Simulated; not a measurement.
**O started in the widest void in rocksalt YN, 65 atoms, charge 0**

Wanted: geometry, formation energy and gap levels of the defect, compared across PBEsol, HSE06 and r²SCAN.

Method: density functional theory, PAW datasets, plane waves.

## 1. The system as built

65 atoms (32 N, 32 Y, 1 O); a = 9.713 Å, b = 9.713 Å, c = 9.713 Å, α = 90.00°, β = 90.00°, γ = 90.00°. All atoms were shaken off their sites by about 0.02 Å along each axis. Defect site 1: (0.375, 0.375, 0.375).

Steps to follow: (2) PBEsol relaxation at the single k point (¼, ¼, ¼), on 1 × NVIDIA GB200 with 8 threads of Arm Neoverse-V2; (3) HSE06 single point at the single k point (¼, ¼, ¼), on 1 × NVIDIA GB200 with 8 threads of Arm Neoverse-V2; (4) r²SCAN single point at the single k point (¼, ¼, ¼), on 1 × NVIDIA GB200 with 8 threads of Arm Neoverse-V2.

## 2. Relaxation of the positions (PBEsol)

in.yaml

```yaml
crystal:
  lattice:
    - [9.712896, 0.000000, 0.000000]
    - [0.000000, 9.712896, 0.000000]
    - [0.000000, 0.000000, 9.712896]
  atoms:
    - { symbol: N, position: [0.249422, 0.999513, 0.998468] }
    - { symbol: N, position: [0.251163, 0.999364, 0.501643] }
    - { symbol: N, position: [0.245147, 0.499569, 0.003592] }
    - { symbol: N, position: [0.252652, 0.501061, 0.498744] }
    - { symbol: N, position: [0.749511, 0.003861, 0.999356] }
    - { symbol: N, position: [0.752349, 0.999159, 0.499072] }
    - { symbol: N, position: [0.749603, 0.504084, 0.998442] }
    - { symbol: N, position: [0.753133, 0.496541, 0.499083] }
    - { symbol: N, position: [0.998930, 0.246699, 0.999128] }
    - { symbol: N, position: [0.999089, 0.248116, 0.502992] }
    - { symbol: N, position: [0.000052, 0.749870, 0.999809] }
    - { symbol: N, position: [0.997867, 0.749193, 0.500366] }
    - { symbol: N, position: [0.502293, 0.252088, 0.999401] }
    - { symbol: N, position: [0.499495, 0.249937, 0.499235] }
    - { symbol: N, position: [0.496215, 0.746757, 0.001516] }
    - { symbol: N, position: [0.499873, 0.753567, 0.498680] }
    - { symbol: N, position: [0.998554, 0.999811, 0.250381] }
    - { symbol: N, position: [0.999574, 0.000486, 0.750898] }
    - { symbol: N, position: [0.000266, 0.503775, 0.250356] }
    - { symbol: N, position: [0.000898, 0.496476, 0.749774] }
    - { symbol: N, position: [0.500911, 0.000747, 0.248790] }
    - { symbol: N, position: [0.501099, 0.000578, 0.751158] }
    - { symbol: N, position: [0.498438, 0.498550, 0.249876] }
    - { symbol: N, position: [0.501168, 0.498548, 0.750294] }
    - { symbol: N, position: [0.254193, 0.247537, 0.249681] }
    - { symbol: N, position: [0.253249, 0.253333, 0.748124] }
    - { symbol: N, position: [0.248382, 0.751861, 0.250524] }
    - { symbol: N, position: [0.251081, 0.750887, 0.747855] }
    - { symbol: N, position: [0.753207, 0.250546, 0.251944] }
    - { symbol: N, position: [0.750640, 0.254890, 0.750442] }
    - { symbol: N, position: [0.751095, 0.747065, 0.250774] }
    - { symbol: N, position: [0.750154, 0.755950, 0.748837] }
    - { symbol: Y, position: [0.004286, 0.000482, 0.000989] }
    - { symbol: Y, position: [0.000201, 0.997932, 0.496555] }
    - { symbol: Y, position: [0.002959, 0.498378, 0.003705] }
    - { symbol: Y, position: [0.998708, 0.504589, 0.501694] }
    - { symbol: Y, position: [0.495901, 0.000029, 0.998162] }
    - { symbol: Y, position: [0.503449, 0.003757, 0.497995] }
    - { symbol: Y, position: [0.497954, 0.501304, 0.000393] }
    - { symbol: Y, position: [0.499404, 0.497916, 0.500017] }
    - { symbol: Y, position: [0.247244, 0.250739, 0.998149] }
    - { symbol: Y, position: [0.251821, 0.247710, 0.499784] }
    - { symbol: Y, position: [0.251752, 0.746454, 0.000187] }
    - { symbol: Y, position: [0.250100, 0.750959, 0.498246] }
    - { symbol: Y, position: [0.749157, 0.253880, 0.997467] }
    - { symbol: Y, position: [0.751022, 0.248722, 0.498416] }
    - { symbol: Y, position: [0.749220, 0.748310, 0.000980] }
    - { symbol: Y, position: [0.747934, 0.750584, 0.498579] }
    - { symbol: Y, position: [0.249788, 0.996809, 0.252333] }
    - { symbol: Y, position: [0.248190, 0.998126, 0.748545] }
    - { symbol: Y, position: [0.252024, 0.497585, 0.250715] }
    - { symbol: Y, position: [0.248468, 0.499142, 0.752202] }
    - { symbol: Y, position: [0.748370, 0.005458, 0.254123] }
    - { symbol: Y, position: [0.748973, 0.999206, 0.751958] }
    - { symbol: Y, position: [0.751165, 0.498999, 0.253991] }
    - { symbol: Y, position: [0.748503, 0.501867, 0.749339] }
    - { symbol: Y, position: [0.003600, 0.247996, 0.248751] }
    - { symbol: Y, position: [0.001744, 0.251564, 0.751129] }
    - { symbol: Y, position: [0.999108, 0.749472, 0.252857] }
    - { symbol: Y, position: [0.998298, 0.749352, 0.747014] }
    - { symbol: Y, position: [0.499086, 0.249524, 0.244334] }
    - { symbol: Y, position: [0.501135, 0.253418, 0.752602] }
    - { symbol: Y, position: [0.499285, 0.746807, 0.247966] }
    - { symbol: Y, position: [0.498413, 0.750743, 0.749790] }
    - { symbol: O, position: [0.376489, 0.377096, 0.377529] }
  symmetry: { detect: false }
kpoints:
  mp_grid: { grid: [1, 1, 1], shift: [0.25, 0.25, 0.25] }
hamiltonian:
  xc: pbesol
scf:
  occupations: { method: fermi_dirac, width: 0.01 }
relax:
  f_tol: 0.03
  max_steps: 80
  escape_saddle: false
  adjacent_minimum: "off"
output:
  forces: true
  eigenvalues: true
  populations: true
```

Launch:

```console
> dft run in.yaml --threads 8 --pin off --max-ram 118750MiB --runs-dir r --events-out ev --progress --plain --backend cuda --devices 0, --max-vram 170GiB
```

Further steps of the session: HSE06 on the final geometry; r²SCAN on the same atoms.

Q: Predict the outcome of this session. Wanted: for each run, formation energy; host gap; top filled to lowest empty.

**Answer**, as computed:

| level | time | formation energy (eV) | host gap (eV) | top filled to lowest empty (eV) |
| --- | --- | --- | --- | --- |
| PBEsol, relaxation | 8.4 s (GPU) | -0.03 | 0.01 | 1.53 |
| HSE06 | 15 s (GPU) | 0.35 | 0.98 | 2.59 |
| r²SCAN | 3.9 s (GPU) | 0.29 | 0.38 | 1.92 |

| quantity | value |
| --- | --- |
| relaxation | 8 recorded steps, 3.85 eV gained |
| largest shift | 0.88 Å (O65) |

**Reading.** Relaxation gains 3.85 eV, with shifts up to 0.88 Å (O65). The formation energy goes from -0.03 eV (PBEsol) to 0.35 eV (HSE06). The reservoirs are the elements' reference phases; where the defect changes the composition, the value depends on that choice. The HSE06 single point took about 3.8 times as long as the r²SCAN one on the same kind of device. The host's edges were read at Γ, so band-like levels at this k point need not coincide with them. Finite-cell errors of some tenths of an eV remain in such numbers.
